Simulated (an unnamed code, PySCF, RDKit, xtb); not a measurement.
# Isomers of C2H10B2Si, a sample narrowed down, part 2 of 2

Which of a sample of isomers of C2H10B2Si is the most stable in the gas at 298.15 K, and what are its properties? The sample is small against all isomers, and the most stable one of this formula need not be in it. One structure proposed beforehand is put among the starts (marked given), to see whether the search confirms or beats it.

xtb, the unnamed code and PySCF; isolated molecules. The steps go on from the part before.

### Step 11. c955b at CCSD(T)/def2-SVP

input.yaml

```yaml
crystal:
  periodic: [false, false, false]
  atoms:
    - {symbol: C, position_ang: [-0.137245, -0.341658, -2.117462]}
    - {symbol: C, position_ang: [-1.247280, -0.005763, 0.353316]}
    - {symbol: B, position_ang: [1.336063, -0.781848, -1.863934]}
    - {symbol: B, position_ang: [-0.520384, 0.559569, -0.894501]}
    - {symbol: Si, position_ang: [0.186161, -0.450911, 1.514597]}
    - {symbol: H, position_ang: [2.215020, 0.047448, -1.780827]}
    - {symbol: H, position_ang: [1.636866, -1.949334, -1.754633]}
    - {symbol: H, position_ang: [-0.820725, -1.182483, -2.297837]}
    - {symbol: H, position_ang: [-0.079973, 0.336087, -2.991191]}
    - {symbol: H, position_ang: [-0.110619, 1.702430, -0.864966]}
    - {symbol: H, position_ang: [-1.823136, -0.927504, 0.173952]}
    - {symbol: H, position_ang: [-1.857318, 0.729686, 0.900891]}
    - {symbol: H, position_ang: [-0.249461, -1.451654, 2.534376]}
    - {symbol: H, position_ang: [0.710886, 0.765331, 2.200970]}
    - {symbol: H, position_ang: [1.312100, -1.059037, 0.728319]}
basis:
  gaussian:
    orbitals: def2-SVP
total_charge: 0
correlation:
  method: ccsd_t
  frozen_orbitals: {C: 1, H: 0, B: 1, Si: 5}
```

On the command line:

```sh
$ dft run input.yaml --threads 2 --pin off --max-ram 4350MiB --events-out events.jsonl --progress --plain --runs-dir runs
```

Log (excerpt; [...] marks lines left out):

```text
Warning: RAYON_NUM_THREADS=2 ignored (pool sized by the plan → 2); use --threads N
Functional definition: HF
  name "HF"
[...]
1263 factors; integrals over basis functions are off by at most 1.3e-3 eV
[...]
mean field -11419.45570102 eV, -419.6572566275 hartree, gradient 2.7e-6 eV, S^2 0.000000; 0 other end points of the search recorded, 0 dependent functions left out
9 core orbitals not correlated: weight in the atoms' cores, before any rotation towards them, 1.000 or more for the frozen orbitals, at most 0.000 for the correlated occupied ones
reference -11419.45570102 eV, -419.6572566275 hartree; 14, 14 occupied and 101, 101 virtual orbitals, 1263 factors
second order -15.23956715 eV of doubles, -0.00000000 eV of singles
cycle   1  -16.71842286 eV  change    -1.5e0 eV  update   9.4e-2
[...]
cycle   9  -17.32248747 eV  change   -2.0e-6 eV  update   2.7e-5
perturbative correction -0.51620174 eV, -0.0189700640 hartree
Total energy: -11437.29439023 eV, -420.3128163644 hartree
```

Wall time 23 s (2 threads of Intel Xeon at 2.50GHz (Skylake/Cascade Lake), shared host); peak memory 0.73 GiB.

### Step 12. Free energies and the winner

Energies in kcal/mol from c318a; G adds the thermal terms to the CCSD(T)/def2-SVP + MP2/def2-TZVPP - MP2/def2-SVP energy. The columns left of the relaxed level are at the tight-binding geometries.

```tsv
label	SMILES	spin	GFN2-xTB	HF/STO-3G	r2SCAN-D4/def2-SVP	PBE0-D3(BJ)/def2-SVP	HF/def2-SVP	MP2/def2-SVP	CCSD(T)/def2-SVP + MP2/def2-TZVPP - MP2/def2-SVP	G	share at equilibrium	T1
c318a	B[C@H]([SiH3])BC	singlet	0.0	0.0	0.0	0.0	0.0	0.0	0.0	0.0	100.0 %	0.011
c955b	BCBC[SiH3]	singlet	1.5	2.9	3.9	3.7	4.4	4.7	4.4	4.9	< 0.1 %	0.011
c162a	BC[SiH2]CB	singlet	4.7	3.7	7.9	7.7	6.0	8.2	6.2	7.5	< 0.1 %	0.011
```

Lowest found: c318a, `B[C@H]([SiH3])BC`, a singlet. Bond lengths: C1–B3 1.540 Å, C1–B4 1.555 Å, C2–B4 1.563 Å, C1–Si5 1.907 Å, B3–H6 1.210 Å, B3–H7 1.211 Å, C1–H8 1.102 Å, Si5–H9 1.494 Å, Si5–H10 1.490 Å, Si5–H11 1.496 Å, B4–H12 1.216 Å, C2–H13 1.100 Å, C2–H14 1.107 Å, C2–H15 1.102 Å. Some angles: B3–C1–B4 111.5°, B3–C1–Si5 103.7°, B4–C1–Si5 101.5°, C1–B4–C2 123.3°, C1–B3–H6 120.7°, C1–B3–H7 120.6°, B3–C1–H8 115.5°, B4–C1–H8 115.1°, Si5–C1–H8 107.8°, C1–B4–H12 118.1°.

```xyz
15

C    -0.0472    0.3786   -0.1533
C     1.6334    1.9119    1.3817
B     0.0583   -1.1283   -0.4510
B     1.3470    0.9988    0.1455
Si   -0.4505    1.1476   -1.8511
H    -0.7098   -1.9140    0.0568
H     0.9091   -1.5494   -1.2030
H    -0.8472    0.6681    0.5465
H    -1.8215    0.7321   -2.2765
H     0.5373    0.7290   -2.8848
H    -0.4410    2.6387   -1.7375
H     2.2605    0.7473   -0.6161
H     0.7465    2.2261    1.9508
H     2.2888    1.3367    2.0637
H     2.2256    2.7981    1.1002
```

### Step 13. Density, orbitals and dipole (PBE0/def2-SVPD)

input.yaml

```yaml
crystal:
  periodic: [false, false, false]
  atoms:
    - symbol: C
      position_ang: [-0.047204, 0.378574, -0.153342]
    - symbol: C
      position_ang: [1.633408, 1.911873, 1.381734]
    - symbol: B
      position_ang: [0.058350, -1.128329, -0.450967]
    - symbol: B
      position_ang: [1.347025, 0.998782, 0.145505]
    - symbol: Si
      position_ang: [-0.450514, 1.147584, -1.851114]
    - symbol: H
      position_ang: [-0.709811, -1.914019, 0.056807]
    - symbol: H
      position_ang: [0.909106, -1.549378, -1.203007]
    - symbol: H
      position_ang: [-0.847198, 0.668147, 0.546482]
    - symbol: H
      position_ang: [-1.821494, 0.732140, -2.276494]
    - symbol: H
      position_ang: [0.537257, 0.729019, -2.884758]
    - symbol: H
      position_ang: [-0.440961, 2.638749, -1.737462]
    - symbol: H
      position_ang: [2.260506, 0.747326, -0.616147]
    - symbol: H
      position_ang: [0.746519, 2.226119, 1.950796]
    - symbol: H
      position_ang: [2.288804, 1.336742, 2.063685]
    - symbol: H
      position_ang: [2.225573, 2.798140, 1.100167]
basis:
  gaussian:
    orbitals: def2-SVPD
hamiltonian:
  xc: pbe0
output:
  forces: true
  orbitals: {seedname: orbitals}
```

On the command line:

```sh
$ dft run input.yaml --threads 2 --pin off --max-ram 4350MiB --events-out events.jsonl --progress --plain --runs-dir runs
```

Log (excerpt; [...] marks lines left out):

```text
Warning: RAYON_NUM_THREADS=2 ignored (pool sized by the plan → 2); use --threads N
Functional definition: PBE0
  name "PBE0"
[...]
1541 factors; their error is unknown
[...]
mean field -11453.86970261 eV, -420.9219478592 hartree, gradient 3.5e-5 eV, S^2 0.000000; 0 other end points of the search recorded, 0 dependent functions left out
[...]
reference -11453.86974629 eV, -420.9219494643 hartree; 23, 23 occupied and 161, 161 virtual orbitals, 1541 factors
[...]
Atom 10 at    -0.440961     2.638749    -1.737462 Å, force     0.001237    -0.014888     0.002659 eV/Å
Atom 11 at     2.260506     0.747326    -0.616147 Å, force    -0.037592     0.008126     0.037188 eV/Å
Atom 12 at     0.746519     2.226119     1.950796 Å, force     0.024682    -0.004327    -0.010673 eV/Å
Atom 13 at     2.288804     1.336742     2.063685 Å, force    -0.011647     0.030456    -0.005189 eV/Å
Atom 14 at     2.225573     2.798140     1.100167 Å, force    -0.014536    -0.016679     0.021261 eV/Å
Dipole moment:    -0.048337     0.167067     0.121465 e Å
```

Wall time 12 s (2 threads of Intel Xeon at 2.50GHz (Skylake/Cascade Lake), shared host).

### Step 14. Electronic excitations (TD-PBE0/def2-SVPD)

An in-house driver calls PySCF's response routines at TD-PBE0/def2-SVPD; it has no typed input.

Log:

```text
coarse grid: 12168 points
cycle   1  E = -420.8190739165  dE =  8.471e-03  |g| = 4.106e-01  |ddm| = 4.784e+00
cycle   2  E = -420.8057773778  dE =  1.330e-02  |g| = 4.616e-01  |ddm| = 1.158e+00
cycle   3  E = -420.8653504604  dE = -5.957e-02  |g| = 4.199e-02  |ddm| = 6.033e-01
cycle   4  E = -420.8657949123  dE = -4.445e-04  |g| = 2.093e-02  |ddm| = 1.068e-01
cycle   5  E = -420.8659172746  dE = -1.224e-04  |g| = 3.382e-03  |ddm| = 3.143e-02
cycle   6  E = -420.8659203925  dE = -3.118e-06  |g| = 8.408e-04  |ddm| = 6.798e-03
final grid: 110480 points
cycle   7  E = -420.9220320034  dE = -2.277e-05  |g| = 6.641e-03  |ddm| = 1.042e-01
cycle   8  E = -420.9220260394  dE =  5.964e-06  |g| = 8.113e-03  |ddm| = 1.827e-02
cycle   9  E = -420.9220442564  dE = -1.822e-05  |g| = 4.718e-04  |ddm| = 1.004e-02
cycle  10  E = -420.9220443158  dE = -5.939e-08  |g| = 1.077e-04  |ddm| = 8.641e-04
cycle  11  E = -420.9220443188  dE = -3.045e-09  |g| = 3.149e-05  |ddm| = 2.469e-04
cycle  12  E = -420.9220443192  dE = -3.063e-10  |g| = 8.087e-06  |ddm| = 7.887e-05
converged SCF energy = -420.9220443192

Static polarisability (au): isotropic 82.827, principal 73.639 82.961 91.880

Singlet excitations
state   eV       nm        f      main configurations
  1   5.6177    220.7   0.00184   H->L 0.86
  2   5.9723    207.6   0.00674   H-1->L 0.73, H-3->L 0.13
  3   6.1635    201.2   0.00085   H-2->L 0.33, H-1->L+1 0.24, H->L+1 0.16
  4   6.3106    196.5   0.00480   H->L+1 0.72, H-1->L+1 0.16
  5   6.5896    188.2   0.05837   H-3->L 0.42, H-2->L 0.41
  6   6.6544    186.3   0.01039   H-1->L+1 0.35, H-2->L 0.17, H-3->L 0.17
  7   7.0441    176.0   0.03883   H-2->L+1 0.50, H-4->L 0.23, H-1->L+1 0.10
  8   7.1075    174.4   0.02626   H-4->L 0.70, H-2->L+1 0.18

Triplet excitations (Tamm-Dancoff, eV): 5.0287 5.4361 5.5991
```

The roots found:

```tsv
excited state	energy (eV)	strength
1	5.618	0.0018
2	5.972	0.0067
3	6.163	0.0008
4	6.311	0.0048
5	6.590	0.0584
6	6.654	0.0104
7	7.044	0.0388
8	7.107	0.0263
```

### Step 15. NMR shieldings (GIAO PBE0/pcSseg-1)

An in-house driver calls PySCF's response routines at GIAO PBE0/pcSseg-1; it has no typed input.

Log:

```text
coarse grid: 12168 points
cycle   1  E = -420.9974909564  dE =  4.103e-02  |g| = 4.243e-01  |ddm| = 3.185e+00
cycle   2  E = -420.9838240131  dE =  1.367e-02  |g| = 4.776e-01  |ddm| = 7.631e-01
cycle   3  E = -421.0455688154  dE = -6.174e-02  |g| = 4.067e-02  |ddm| = 4.568e-01
cycle   4  E = -421.0459571857  dE = -3.884e-04  |g| = 2.007e-02  |ddm| = 6.228e-02
cycle   5  E = -421.0460630195  dE = -1.058e-04  |g| = 3.516e-03  |ddm| = 1.963e-02
cycle   6  E = -421.0460660946  dE = -3.075e-06  |g| = 8.520e-04  |ddm| = 4.295e-03
final grid: 110480 points
cycle   7  E = -421.0720419227  dE = -2.243e-05  |g| = 6.845e-03  |ddm| = 2.018e-02
cycle   8  E = -421.0720362162  dE =  5.706e-06  |g| = 8.257e-03  |ddm| = 1.315e-02
cycle   9  E = -421.0720545060  dE = -1.829e-05  |g| = 4.923e-04  |ddm| = 7.280e-03
cycle  10  E = -421.0720545627  dE = -5.670e-08  |g| = 1.407e-04  |ddm| = 4.922e-04
cycle  11  E = -421.0720545675  dE = -4.838e-09  |g| = 3.277e-05  |ddm| = 1.302e-04
cycle  12  E = -421.0720545678  dE = -2.755e-10  |g| = 8.592e-06  |ddm| = 4.233e-05
converged SCF energy = -421.0720545678

GIAO shielding tensors (ppm)
atom      isotropic    diamagn.    paramagn.     s11        s22        s33       span
  0 C      118.783     259.791    -141.007     53.855    128.384    174.111    120.256
  1 C      168.807     251.784     -82.977    146.466    176.309    183.646     37.180
  2 B       25.359     194.909    -169.550    -43.635     -7.968    127.682    171.317
  3 B       25.530     193.541    -168.011    -44.229      2.302    118.518    162.747
  4 Si     445.480     878.957    -433.477    412.791    442.098    481.552     68.761
  5 H       24.074      30.225      -6.151     18.931     26.369     26.924      7.993
  6 H       23.999      30.657      -6.658     17.666     26.402     27.930     10.264
  7 H       27.265      34.955      -7.690     25.626     27.366     28.803      3.176
  8 H       27.512      28.221      -0.708     24.117     25.494     32.926      8.810
  9 H       27.146      28.514      -1.367     23.949     25.475     32.015      8.066
 10 H       27.576      28.207      -0.631     24.300     26.103     32.325      8.026
 11 H       24.188      30.496      -6.308     19.506     25.631     27.428      7.922
 12 H       30.115      31.238      -1.123     26.690     29.594     34.061      7.371
 13 H       30.507      28.774       1.733     26.907     28.373     36.243      9.336
 14 H       29.899      27.741       2.158     26.812     27.611     35.273      8.461
```

Isotropic shieldings, averaged over atoms that the bond graph makes equivalent (absolute, not shifts):

```tsv
atoms	shielding (ppm)
C1	118.8
C2	168.8
B3	25.4
B4	25.5
Si5	445.5
H6, H7	24.04
H8	27.27
H9, H10, H11	27.41
H12	24.19
H13, H14, H15	30.17
```

### Step 16. The cation at the same geometry (PBE0/def2-SVPD)

Changes to input.yaml since step 13:

```diff
@@ -34,8 +34,5 @@
 basis:
-  gaussian:
-    orbitals: def2-SVPD
-hamiltonian:
-  xc: pbe0
-output:
-  forces: true
-  orbitals: {seedname: orbitals}
+  gaussian: {orbitals: def2-SVPD}
+total_charge: 1
+magnetization: {spin_polarized: true, initial_magnetization: 1}
+hamiltonian: {xc: {name: PBE0}}
```

On the command line:

```sh
$ dft run input.yaml --threads 2 --pin off --max-ram 4350MiB --events-out events.jsonl --progress --plain --runs-dir runs
```

Log (excerpt; [...] marks lines left out):

```text
Warning: RAYON_NUM_THREADS=2 ignored (pool sized by the plan → 2); use --threads N
Functional definition: PBE0
  name "PBE0"
[...]
1541 factors; their error is unknown
[...]
mean field -11443.41140768 eV, -420.5376126095 hartree, gradient 1.4e-5 eV, S^2 0.756507; 7 other end points of the search recorded, 0 dependent functions left out
reference -11443.41144433 eV, -420.5376139563 hartree; 23, 22 occupied and 161, 162 virtual orbitals, 1541 factors
Total energy: -11443.41144433 eV, -420.5376139563 hartree
```

Wall time 40 s (2 threads of Intel Xeon at 2.50GHz (Skylake/Cascade Lake), shared host); peak memory 0.61 GiB.

Difference from the parent: 10.46 eV.

### Step 17. The anion at the same geometry (PBE0/def2-SVPD)

Changes to input.yaml since step 16:

```diff
@@ -34,5 +34,11 @@
 basis:
-  gaussian: {orbitals: def2-SVPD}
-total_charge: 1
-magnetization: {spin_polarized: true, initial_magnetization: 1}
-hamiltonian: {xc: {name: PBE0}}
+  gaussian:
+    orbitals: def2-SVPD
+hamiltonian:
+  xc: {name: PBE0}
+magnetization:
+  spin_polarized: true
+  initial_magnetization: 1
+scf:
+  lower_state_search: off
+total_charge: -1
```

On the command line:

```sh
$ dft run input.yaml --threads 2 --pin off --max-ram 4350MiB --events-out events.jsonl --progress --plain --runs-dir runs
```

Log (excerpt; [...] marks lines left out):

```text
Warning: RAYON_NUM_THREADS=2 ignored (pool sized by the plan → 2); use --threads N
Functional definition: PBE0
  name "PBE0"
[...]
1541 factors; their error is unknown
[...]
mean field -11453.76339684 eV, -420.9180411942 hartree, gradient 6.9e-6 eV, S^2 0.754880; 0 other end points of the search recorded, 0 dependent functions left out
reference -11453.76345344 eV, -420.9180432742 hartree; 24, 23 occupied and 160, 161 virtual orbitals, 1541 factors
Total energy: -11453.76345344 eV, -420.9180432742 hartree
Checks for a lower state left out: stability, starts, cluster_reference, orbital_swaps, neighbouring_geometries, increment
```

Wall time 12 s (2 threads of Intel Xeon at 2.50GHz (Skylake/Cascade Lake), shared host); peak memory 0.54 GiB.

Parent less the species with the added electron: -0.11 eV. The extra electron isn't bound at this geometry, so the number measures the basis, not the molecule.

### Step 18. The triplet at the same geometry (PBE0/def2-SVPD)

Changes to input.yaml since step 17:

```diff
@@ -36,9 +36,7 @@
     orbitals: def2-SVPD
+total_charge: 0
+magnetization:
+  spin_polarized: true
+  initial_magnetization: 2
 hamiltonian:
   xc: {name: PBE0}
-magnetization:
-  spin_polarized: true
-  initial_magnetization: 1
-scf:
-  lower_state_search: off
-total_charge: -1
```

On the command line:

```sh
$ dft run input.yaml --threads 2 --pin off --max-ram 4350MiB --events-out events.jsonl --progress --plain --runs-dir runs
```

Log (excerpt; [...] marks lines left out):

```text
Warning: RAYON_NUM_THREADS=2 ignored (pool sized by the plan → 2); use --threads N
Functional definition: PBE0
  name "PBE0"
[...]
1541 factors; their error is unknown
[...]
mean field -11448.79168832 eV, -420.7353342760 hartree, gradient 1.3e-5 eV, S^2 2.007068; 6 other end points of the search recorded, 0 dependent functions left out
reference -11448.79173844 eV, -420.7353361177 hartree; 24, 22 occupied and 160, 162 virtual orbitals, 1541 factors
Total energy: -11448.79173844 eV, -420.7353361177 hartree
```

Run time: 33 s. Hardware: 2 threads of Intel Xeon at 2.50GHz (Skylake/Cascade Lake), shared host; peak memory 0.61 GiB.

It lies 5.08 eV above the singlet.

### Step 19. Summary of results

This closing draws on all 2 parts.

| quantity | value |
| --- | --- |
| lowest structure found | B[C@H]([SiH3])BC, singlet |
| next finalist | BCBC[SiH3], singlet, 4.9 kcal/mol higher in G |
| share at equilibrium, among the finalists | 100.0 % |
| funnel | 92 starts, 82 minima at GFN2-xTB, 14 screening runs, 5 relaxed, 3 ranked |
| dipole moment (PBE0/def2-SVPD) | 1.02 D |
| HOMO energy (PBE0/def2-SVPD) | -8.63 eV |
| LUMO energy (PBE0/def2-SVPD) | -1.45 eV |
| HOMO–LUMO gap (PBE0/def2-SVPD) | 7.18 eV |
| lowest excitation (TD-PBE0/def2-SVPD) | 5.62 eV (f = 0.002) |
| strongest of the states computed, same level | 6.59 eV (f = 0.058) |
| lowest triplet excitation, same level, Tamm-Dancoff | 5.03 eV |
| vertical ionisation energy | 10.46 eV |
| vertical electron affinity | -0.11 eV (unbound: the value depends on the basis) |
| vertical triplet less singlet | +5.08 eV |

In words: `B[C@H]([SiH3])BC` comes out lowest. The margin of 4.9 kcal/mol over the next finalist is beyond the usual error of the last level; it says nothing of structures that weren't ranked. GFN2-xTB, HF/STO-3G, r2SCAN-D4/def2-SVP, PBE0-D3(BJ)/def2-SVP, HF/def2-SVP and MP2/def2-SVP already put its bonding pattern lowest among the structures in one piece. 70 minima inside the window were never screened. The search beats the structure proposed beforehand. Lowest found is not proven lowest: the search is finite, and each finalist counts with one conformer. Only 34 drawn patterns were tried, so whole families of isomers are missing, and the result ranks this sample alone. The lowest isomer need not be the one that is made and kept in a bottle, which depends on barriers.
